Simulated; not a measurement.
# TaTi5N6: properties of a relaxed candidate, part 3 of 3

The task, for TaTi5N6: compute bands, density of states and charges, tighten the relaxation and compute its phonons.

DFT PBE, scalar-relativistic, plane waves, PAW.

## Step 4: A run with other settings

Input file input.yaml:

```yaml
crystal:
  lattice:
    - [2.12224586, 0.0, 0.0]
    - [0.0, 2.12224586, 0.0]
    - [0.0, 0.0, 8.96861294]
  atoms:
    - { symbol: Ti, position: [0.0, 0.0, 0.0] }
    - { symbol: Ti, position: [0.5, 0.5, 0.165096] }
    - { symbol: Ti, position: [0.0, 0.0, 0.326949] }
    - { symbol: Ti, position: [0.0, 0.0, 0.673051] }
    - { symbol: Ti, position: [0.5, 0.5, 0.834904] }
    - { symbol: Ta, position: [0.5, 0.5, 0.5] }
    - { symbol: "N", position: [0.0, 0.0, 0.164456] }
    - { symbol: "N", position: [0.5, 0.5, 0.330483] }
    - { symbol: "N", position: [0.0, 0.0, 0.5] }
    - { symbol: "N", position: [0.5, 0.5, 0.669517] }
    - { symbol: "N", position: [0.0, 0.0, 0.835544] }
    - { symbol: "N", position: [0.5, 0.5, 0.0] }
basis:
  ecutwfc: 420
kpoints:
  mp_grid: { grid: [12, 12, 4] }
hamiltonian:
  xc: pbe
scf:
  occupations: { method: fermi_dirac, width: 0.15 }
  max_iter: 75
output:
  forces: true
  eigenvalues: true
  stress: true
relax:
  adjacent_minimum: "off"
  f_tol: 0.001
  max_steps: 60
  cell: { stress_tol: 0.01 }
```

On the command line:

```
> dft run input.yaml --threads 4 --pin off --max-ram 8192MiB --backend cpu --events-out ev --progress --plain --runs-dir out
```

What it wrote, shortened:

```text
Warning: RAYON_NUM_THREADS=4 ignored (pool sized by the plan → 4); use --threads N
[...]
Pseudopotentials: kind: paw
Pseudopotential: Ti, paw, valence charge 12, recommended cutoff 420 eV (normal), Ti.paw
Pseudopotential: Ta, paw, valence charge 13, recommended cutoff 420 eV (normal), Ta.paw
Pseudopotential: N, paw, valence charge 5, recommended cutoff 420 eV (normal), N.paw
Functional definition: PBE
[...]
Crystal: 12 atoms, lattice volume = 40.394 Å³
[...]
    - { symbol: N, position: [1.5730627915346124e-34, 3.0746592747453593e-35, 0.16449150077616928] }
    - { symbol: N, position: [0.49999999999999994, 0.49999999999999994, 0.33048398244241567] }
    - { symbol: N, position: [-2.977202464217186e-35, 2.4153788698160892e-36, 0.5] }
    - { symbol: N, position: [0.49999999999999994, 0.49999999999999994, 0.6695160175575845] }
    - { symbol: N, position: [1.5992064794100651e-34, 5.32567511215723e-35, 0.8355084992238309] }
    - { symbol: N, position: [0.49999999999999994, 0.49999999999999994, 3.154434317498112e-20] }
```

It took 3.1 min on 4 threads of Intel Xeon Platinum 8259CL at 2.50GHz (Skylake/Cascade Lake), shared host; peak memory 0.95 GiB.

## Step 5: Can this result be trusted?

The run converged and reported no error, with warnings (bands taken in). That alone doesn't make the input a sound one.

The structure was scaled down until the atoms press into each other. The shortest distance in the input is 1.46 Å, between atoms 3 (Ti) and 7 (N).

Fix: restore the intended size.

```
    run     ending  energy change  pressure (GPa)  gap (eV)  force (eV/Å)  cycles     time
 step 3  converged              0             0.0      0.00          0.00      43     69 s
altered  converged   0.0 meV/atom             0.0      0.00          0.00     175  3.1 min
```

Changing the structure hardly moves the energy: 0.0 meV/atom. The relaxation brings both starts to the same end. Cost: 175 SCF cycles against 43, 3.1 min against 69 s.

## Step 6: Phonons on a q mesh

Input file input.yaml:

```yaml
crystal:
  lattice:
    - [3.0323540871, 0.0, 0.0]
    - [0.0, 3.0323540871, 0.0]
    - [0.0, 0.0, 12.8223238339]
  atoms:
    - { symbol: Ti, position: [0.0, 0.0, 0.0] }
    - { symbol: Ti, position: [0.5, 0.5, 0.1651080283] }
    - { symbol: Ti, position: [0.0, 0.0, 0.3270776701] }
    - { symbol: Ti, position: [0.0, 0.0, 0.6729223299] }
    - { symbol: Ti, position: [0.5, 0.5, 0.8348919717] }
    - { symbol: Ta, position: [0.5, 0.5, 0.5] }
    - { symbol: "N", position: [0.0, 0.0, 0.1644913962] }
    - { symbol: "N", position: [0.5, 0.5, 0.3304850416] }
    - { symbol: "N", position: [0.0, 0.0, 0.5] }
    - { symbol: "N", position: [0.5, 0.5, 0.6695149584] }
    - { symbol: "N", position: [0.0, 0.0, 0.8355086038] }
    - { symbol: "N", position: [0.5, 0.5, 0.0] }
basis:
  ecutwfc: 420
kpoints:
  mp_grid: { grid: [12, 12, 4] }
hamiltonian:
  xc: pbe
scf:
  occupations: { method: fermi_dirac, width: 0.15 }
output:
  eigenvalues: true
phonons:
  method: dfpt
  qmesh: [2, 2, 1]
  temperatures: { t_max: 1000, t_step: 100 }
  qpath:
    path:
      - [[0.0, 0.0, 0.0], [0.0, 0.5, 0.0], [0.5, 0.5, 0.0], [0.0, 0.0, 0.0], [0.0, 0.0, 0.5], [0.0, 0.5, 0.5], [0.5, 0.5, 0.5], [0.0, 0.0, 0.5]]
      - [[0.0, 0.5, 0.0], [0.0, 0.5, 0.5]]
      - [[0.5, 0.5, 0.0], [0.5, 0.5, 0.5]]
    npoints: 8
```

On the command line:

```
> dft run input.yaml --threads 4 --pin off --max-ram 8192MiB --backend cpu --events-out ev --progress --plain --runs-dir out
```

What it wrote:

```text
Warning: RAYON_NUM_THREADS=4 ignored (pool sized by the plan → 4); use --threads N
band count auto-derived: 66 (N_el = 103.0; filled up to band 52; 64 by the electrons, moments and atoms)
[... 10 set-up lines as earlier in the session ...]
Crystal: 12 atoms, lattice volume = 117.903 Å³
Basis set: ecut = 420 eV, 2291 PW (Γ), exchange–correlation on 48×48×180 points (8 copies of the dense FFT grid, shifted against one another)
Bands: 66, of which v1, the nominal top of the filled ones, is band 52 counted from 1 (51 counted from 0)
[... 1 set-up line as earlier in the session ...]
k-points: 84 of 576
[... 10 set-up lines as earlier in the session ...]
SCF iter   1: F=—  HF=-24753.806677 eV  |F-HF|=—  |Δ(HF+E_count)|=         —  Δρ=5.44e-3  dr2=3.48e-1  ethr=1.77e-3  ⟨swp⟩=5.6  Hψ=46943  notcnv=0  defer=11
automatic band count: the SCF goes on with 80 bands, as 66 were too few: they end inside the smearing window of the response
preconditioner: auto → Kerker (q_TF=auto, 2.668 Å⁻¹)  [metal: Δε(μ)=0.003 eV  Ē_g=10.175 eV  σ=0.150 eV  W_gap=0.00  n_scr=38 (ndim 8)  ℏωp=25.4 eV  f_vac=0.000  D(μ)=5.22/eV (n_scr^D=38)]
SCF iter   2: F=—  HF=-24753.800196 eV  |F-HF|=—  |Δ(HF+E_count)|=   6.48e-3  Δρ=2.94e-3  dr2=1.49e-1  ethr=3.38e-4  ⟨swp⟩=1.1  Hψ=7736  notcnv=0  defer=5
SCF iter   3: F=—  HF=-24753.795488 eV  |F-HF|=—  |Δ(HF+E_count)|=   4.71e-3  Δρ=5.52e-4  dr2=5.51e-3  ethr=1.44e-4  ⟨swp⟩=1.0  Hψ=6578  notcnv=0  defer=5
SCF iter   4: F=—  HF=-24753.795222 eV  |F-HF|=—  |Δ(HF+E_count)|=   2.66e-4  Δρ=2.44e-4  dr2=9.97e-5  ethr=5.35e-6  ⟨swp⟩=1.0  Hψ=6578  notcnv=0  defer=5
SCF iter   5: F=—  HF=-24753.795202 eV  |F-HF|=—  |Δ(HF+E_count)|=   2.00e-5  Δρ=4.65e-5  dr2=8.55e-6  ethr=9.68e-8  ⟨swp⟩=2.4  Hψ=9227  notcnv=0  defer=5
SCF iter   6: F=—  HF=-24753.795203 eV  |F-HF|=—  |Δ(HF+E_count)|=   1.47e-6  Δρ=1.15e-5  dr2=5.18e-7  ethr=8.31e-9  ⟨swp⟩=2.0  Hψ=7030  notcnv=0  defer=5
SCF iter   7: F=—  HF=-24753.795203 eV  |F-HF|=—  |Δ(HF+E_count)|=   3.04e-8  Δρ=3.10e-6  dr2=2.48e-8  ethr=5.03e-10  ⟨swp⟩=1.1  Hψ=6592  notcnv=0  defer=5
SCF iter   8: F=—  HF=-24753.795203 eV  |F-HF|=—  |Δ(HF+E_count)|=   4.09e-9  Δρ=8.36e-7  dr2=2.15e-9  ethr=2.41e-11  ⟨swp⟩=2.2  Hψ=8932  notcnv=0  defer=5
SCF iter   9: F=—  HF=-24753.795203 eV  |F-HF|=—  |Δ(HF+E_count)|=  3.86e-10  Δρ=2.57e-7  dr2=3.32e-10  ethr=2.09e-12  ⟨swp⟩=2.5  Hψ=10343  notcnv=0  defer=5
SCF iter  10: F=—  HF=-24753.795203 eV  |F-HF|=—  |Δ(HF+E_count)|=  3.64e-11  Δρ=7.29e-8  dr2=1.47e-11  ethr=1.00e-12  ⟨swp⟩=1.0  Hψ=6578  notcnv=0  defer=5
SCF iter  11: F=-24753.795203 eV  HF=-24753.795203 eV  |F-HF|=7.28e-12  |Δ(HF+E_count)|=  7.28e-12  Δρ=2.30e-8  dr2=1.92e-12  ethr=1.00e-12  ⟨swp⟩=8.8  Hψ=22733  notcnv=0
the search or the solves at the SCF's close seem to have found levels that the self-consistency loop had missed (the run counts 2). By its estimate they hold under 1e-12 electrons; where the run keeps them, the occupations were computed again with them
SCF 1 converged in 11 iterations: F = -24753.795203 eV  dr2 = 1.92e-12
phonons: the bands overlap, so this run is a metal and interpolates without the dipole-dipole term. If the crystal is really an insulator or semiconductor, its LO-TO splitting is missing
NSCF: frozen V_eff on 84 k-points
NSCF: frozen V_eff on 147 k-points
DFPT response loops at q = (0, 0, 0) (fractional): preconditioner auto → Kerker (q_TF=auto, 2.668 Å⁻¹) (partly filled bands, converged f_vac=0.000); β = 1.00, the filter's whole step (`scf.mixing.beta` (0.50) is not read by the response loops under this deck's `scf.mixing.preconditioner`; to damp them name `kerker` or `kerker_dos`, under which they read `scf.mixing.beta`, and type it under 1.00, their step now; both keys bind the ground state too); Broyden in place of MSR1
NSCF: frozen V_eff on 294 k-points
DFPT response loops at q = (0, -0.5, 0) (fractional): mixed as the last ones told, above
NSCF: frozen V_eff on 294 k-points
DFPT response loops at q = (-0.5, -0.5, 0) (fractional): mixed as the last ones told, above
SCF converged after 11 iterations
Free energy (F): -24753.795203 eV
Harris-Foulkes:  -24753.795203 eV  (|F-HF|=7.28e-12)
Internal energy: -24753.405796 eV  (E = F + TS)
E sigma→0 (E₀):  -24753.600499 eV
Entropy (-TS):   -0.389407 eV (-32.451 meV/atom)
Fermi energy:    17.767919 eV
--- Per-component energies (eV) ---
  E_band       = -519.260752
  E_kinetic    = 2531.111491
  E_local      = -4578.745013  (includes V_loc(G=0)·N_el)
  E_nonlocal   = 317.986211
  E_hartree    = 1787.985495
  E_xc         = -1078.348092
  E_vxc        = -1288.816588  (∫ρ·V_xc dr)
  E_paw        = -14395.001557  (= ΣΔE_a)
  E_vpaw       = -1076.769049  (= ΣTr[D̂ρ^β])
  E_aug_tail   = 0.001180  (compensation charges beyond the density's cutoff)
  E_ewald      = -9338.395512
  E_smearing   = -0.389407  (= −TS)
  E_closure    = 0.000000  (closes the sum)
  Σ components = -24753.795203   (vs F -24753.795203, Δ=0.00e0)
--- Band table (eV; the first three rows and the last of 84) ---
  k-point 0: bands = ["-51.5305", "-40.0720", "-40.0455", "-40.0230", "-39.9766", "-39.9597", "-18.1887", "-17.9375", "-17.9375", "-16.5556", "-16.4856", "-16.3530", "-16.2722", "-16.2722", "-16.2386", "-16.2386", "-16.2193", "-16.1899", "-16.1899", "-16.1252", "-16.1252", "-16.1100", "-16.0909", "-16.0909", "-0.1622", "0.9343", "1.2655", "1.5348", "2.0287", "2.1528", "10.9928", "11.0209", "11.9106", "12.3858", "12.6422", "13.4260", "13.7108", "13.7108", "14.1447", "14.1447", "14.4458", "14.4458", "14.5559", "14.5559", "14.5775", "14.5775", "14.9529", "15.1860", "15.4023", "15.4504", "15.4504", "16.0774", "16.4778", "16.9847", "16.9847", "17.1306", "18.2842", "18.3108", "18.5028", "18.5260", "18.5260", "18.6150", "18.8384", "18.8384", "19.0977", "19.2142", "19.5859", "20.0284", "20.0284", "20.0854", "20.0854", "20.2004", "20.5430", "20.5430", "20.5454", "21.3534", "21.4772", "21.6183", "22.4397", "24.6638"]
  k-point 1: bands = ["-51.5305", "-40.0720", "-40.0455", "-40.0231", "-39.9766", "-39.9597", "-18.1887", "-17.9375", "-17.9375", "-16.5587", "-16.4768", "-16.3644", "-16.2726", "-16.2726", "-16.2376", "-16.2376", "-16.2103", "-16.1910", "-16.1910", "-16.1244", "-16.1244", "-16.1133", "-16.0912", "-16.0912", "-0.1580", "0.9143", "1.2350", "1.6231", "1.9798", "2.1600", "10.9915", "11.1089", "11.8558", "11.9286", "13.3066", "13.4265", "13.7111", "13.7111", "14.1435", "14.1435", "14.4302", "14.4302", "14.4588", "14.4588", "14.7617", "14.7617", "14.8989", "15.0104", "15.2967", "15.3298", "15.3298", "15.9294", "16.6079", "17.0910", "17.1691", "17.1691", "18.1191", "18.1191", "18.3015", "18.4353", "18.6413", "18.6985", "19.0128", "19.1980", "19.1980", "19.2739", "19.5776", "19.8898", "19.9191", "19.9191", "20.1081", "20.1081", "20.5431", "20.5431", "20.7695", "21.2938", "21.4407", "21.6666", "22.5327", "23.8560"]
  k-point 2: bands = ["-51.5305", "-40.0721", "-40.0455", "-40.0231", "-39.9766", "-39.9597", "-18.1887", "-17.9375", "-17.9375", "-16.5614", "-16.4672", "-16.3763", "-16.2729", "-16.2729", "-16.2365", "-16.2365", "-16.2015", "-16.1921", "-16.1921", "-16.1237", "-16.1237", "-16.1171", "-16.0915", "-16.0915", "-0.1537", "0.8943", "1.2158", "1.7253", "1.9079", "2.1648", "11.0619", "11.1314", "11.7202", "11.7860", "13.4270", "13.7113", "13.7113", "14.1083", "14.1418", "14.1418", "14.2634", "14.3980", "14.3980", "14.4496", "14.4496", "14.8630", "14.9354", "14.9354", "15.1551", "15.1551", "15.4204", "15.7809", "16.7240", "17.0351", "17.5595", "17.5595", "17.6411", "17.6411", "18.3417", "18.3671", "18.7852", "18.9247", "19.1397", "19.3128", "19.4613", "19.4990", "19.4990", "19.5683", "19.7412", "19.7412", "20.1171", "20.1171", "20.5429", "20.5429", "21.0142", "21.1115", "21.4528", "21.6944", "22.6906", "23.4185"]
  k-point 83: bands = ["-51.4775", "-39.9768", "-39.9609", "-39.9608", "-39.9484", "-39.9483", "-18.4054", "-18.4054", "-18.0560", "-16.5663", "-16.5663", "-16.5088", "-16.5088", "-16.4350", "-16.4350", "-16.3320", "-16.3320", "-16.3152", "-16.3003", "-16.2984", "-16.2799", "-16.2799", "-16.2775", "-16.2671", "0.6954", "1.8796", "2.1733", "2.2334", "2.4907", "2.5340", "11.6804", "11.6804", "11.7003", "11.7003", "11.8667", "12.0283", "12.0283", "12.0543", "12.1879", "12.1879", "13.2129", "13.2129", "13.3629", "13.3629", "13.3638", "13.6883", "13.7257", "13.8614", "15.6467", "15.6467", "15.7178", "15.7178", "18.5757", "18.5757", "18.5985", "18.5985", "19.7511", "19.8208", "19.9658", "20.0272", "20.0286", "20.0370", "20.0370", "20.0522", "20.0635", "20.0655", "20.1321", "20.1826", "20.1826", "20.6787", "20.9529", "21.2475", "21.3050", "21.4008", "21.4858", "21.9690", "22.8007", "23.0144", "26.7612", "27.6863"]
--- Phonons (Γ-DFPT): 16 representative perturbations + reference (Σ response iterations 55) ---
  ASR residual: 1.864e-3 → 0.000e0 eV/Å²; symmetrization residual: 5.668e-6 eV/Å²
  ASR residual per site (eV/Å²): 1.86e-3 1.77e-3 1.66e-3 1.66e-3 1.77e-3 4.81e-4 3.21e-4 2.50e-4 5.33e-5 2.50e-4 3.21e-4 1.05e-4
  Γ frequencies (cm⁻¹): 0.00 0.00 0.00 99.00 99.00 111.54 131.39 131.39 184.21 184.21 207.51 211.48 222.52 222.52 240.33 240.33 243.89 285.08 464.86 470.81 470.81 481.44 481.44 483.54 483.54 484.33 484.33 490.03 490.03 503.04 541.05 542.60 542.60 557.77 559.37 569.26
--- Phonons (arbitrary-q DFPT): 3 irreducible q on the 2×2×1 mesh ---
  q = [0.0000, 0.0000, 0.0000] (star 1, of the zone-centre solve; hermiticity 6.96e-7, symmetrization 1.06e-12): -0.00 -0.00 0.00 99.00 99.00 111.54 131.39 131.39 184.21 184.21 207.51 211.48 222.52 222.52 240.33 240.33 243.89 285.08 464.86 470.81 470.81 481.44 481.44 483.54 483.54 484.33 484.33 490.03 490.03 503.04 541.05 542.60 542.60 557.77 559.37 569.26
  q = [0.0000, -0.5000, 0.0000] (star 2, 24 solved perturbations on 147 of 576 k-point pairs; hermiticity 2.78e-7, symmetrization 1.06e-13): 103.94 106.92 137.36 160.23 167.92 168.01 168.16 174.65 176.80 184.20 188.27 198.94 229.15 229.39 250.49 255.14 273.22 277.35 437.86 492.78 501.86 502.11 505.38 506.97 507.28 516.87 524.06 525.45 535.75 536.19 536.70 564.06 565.60 570.52 614.67 645.18
  q = [-0.5000, -0.5000, 0.0000] (star 1, 16 solved perturbations in 1848 linear systems a pass and spin channel, the states on 147 of 576 k-point pairs; hermiticity 1.12e-6, symmetrization 1.23e-12): 98.15 98.15 98.92 154.55 211.11 212.93 236.47 236.47 245.73 245.73 247.66 248.11 255.22 255.22 266.39 266.39 273.84 273.84 471.18 489.86 489.86 494.69 494.69 500.38 500.38 500.50 500.50 514.58 515.61 515.61 543.09 545.85 557.93 557.93 560.21 567.89
  sum rule: each row above includes the acoustic sum rule's correction from the zone centre's row sums; it moved no ω² by more than (3.25 cm⁻¹)²
  mesh force constants: q→R imaginary residual 3.81e-18; ASR residual 1.864e-3 → 0.000e0 eV/Å²; symmetrization residual 5.329e-15 eV/Å²
  interpolated dispersion: 75 rows × 36 modes
  density of states and harmonic sums: on the 20×20×5 q-mesh, interpolated from the force constants of a 2×2×1 supercell (no non-analytic term)
  largest difference from the sums on the solved wave vectors: F 1.02e-1 eV, S 1.66e-4 and C_V 6.45e-5 eV/K
  zero-point energy: 0.800570 eV/cell   skipped modes (ω ≤ 0): 3   left out of the sums: 4.17e-5 of the cell's modes: C_V's classical limit lies that fraction below 3 k_B per atom; for a crystal, a wire or a layer, F and S can be off by more, and a phonons.interpolated_qmesh denser along its periods is the remedy for the sampling
```

It took 31 min on 4 threads of Intel Xeon Platinum 8259CL at 2.50GHz (Skylake/Cascade Lake), shared host; peak memory 3.8 GiB.

Frequencies at the path's corners, from the force constants of the 2×2×1 mesh (cm⁻¹):

```
point                                                                                                                                      frequencies
    X  104 107 137 160 168 168 168 175 177 184 188 199 229 229 250 255 273 277 438 493 502 502 505 507 507 517 524 525 536 536 537 564 566 570 615 645
    M     98 98 99 155 211 213 236 236 246 246 248 248 255 255 266 266 274 274 471 490 490 495 495 500 500 500 500 515 516 516 543 546 558 558 560 568
    Z       50 50 69 69 84 128 143 143 150 185 185 220 220 236 237 241 241 288 468 471 471 481 481 482 482 486 486 490 490 515 521 542 542 556 561 575
    R  104 107 137 162 164 168 170 170 175 177 197 209 225 227 250 256 273 278 439 501 502 504 505 507 507 514 523 526 534 535 537 545 572 580 615 645
    A    98 98 100 153 205 209 240 240 241 241 248 255 257 257 266 266 274 274 472 490 490 494 494 499 499 505 505 515 515 526 536 544 558 558 560 566
```

Phonon density of states in bins of 20 cm⁻¹:

bin centre (cm⁻¹), share of modes (%) and a bar:
```
       10        0.0 
       30        0.0 
       50        0.2 
       70        0.4 #
       90        2.4 #####
      110        3.7 ########
      130        2.7 ######
      150        2.1 #####
      170        5.5 ############
      190        7.2 ################
      210        6.9 ###############
      230        6.9 ###############
      250        6.8 ###############
      270        4.6 ##########
      290        0.5 #
      310        0.0 
      330        0.0 
      350        0.0 
      370        0.0 
      390        0.0 
      410        0.0 
      430        0.1 
      450        2.1 #####
      470        1.3 ###
      490       12.1 ##########################
      510       14.0 ##############################
      530        6.4 ##############
      550        3.7 ########
      570        6.6 ##############
      590        2.1 #####
      610        1.1 ##
      630        0.5 #
      650        0.1
```

phthermo.tsv, divided by the number of atoms:

```
T (K)  F_vib (meV)  S (k_B)  C_V (k_B)
    0         66.7     0.00       0.00
  100         65.5     0.45       0.86
  200         57.7     1.36       1.79
  300         42.4     2.19       2.30
  400         20.4     2.89       2.56
  500         -7.2     3.48       2.70
  600        -39.4     3.98       2.79
  700        -75.6     4.42       2.84
  800       -115.4     4.80       2.88
  900       -158.2     5.14       2.90
 1000       -203.9     5.45       2.92
```

## Step 7: Outcome

This closing draws on all 3 parts.

| quantity | value |
| --- | --- |
| gap | none (metal) |
| states at the Fermi level | 5.14 per eV per cell |
| highest frequency on the q mesh | 645 cm⁻¹ |
| zero-point energy | 66.7 meV/atom |
| S and C_V at 300 K | 2.19 and 2.30 k_B/atom |

There is no gap at this level. Of the projected weight within 0.25 eV of the Fermi level, the largest part is Ti 3d (73 %). No mode on the 2×2×1 mesh is imaginary. The q mesh is coarse, so values between its points are rough. At 300 K the heat capacity has reached 77 % of the Dulong–Petit value. Spin-orbit coupling is left out, which matters for the bands of Ta. Spin polarisation is off in the runs that give these values; a magnetic solution could lie lower. In a metal such response values depend on mesh and smearing, which were not converged here.
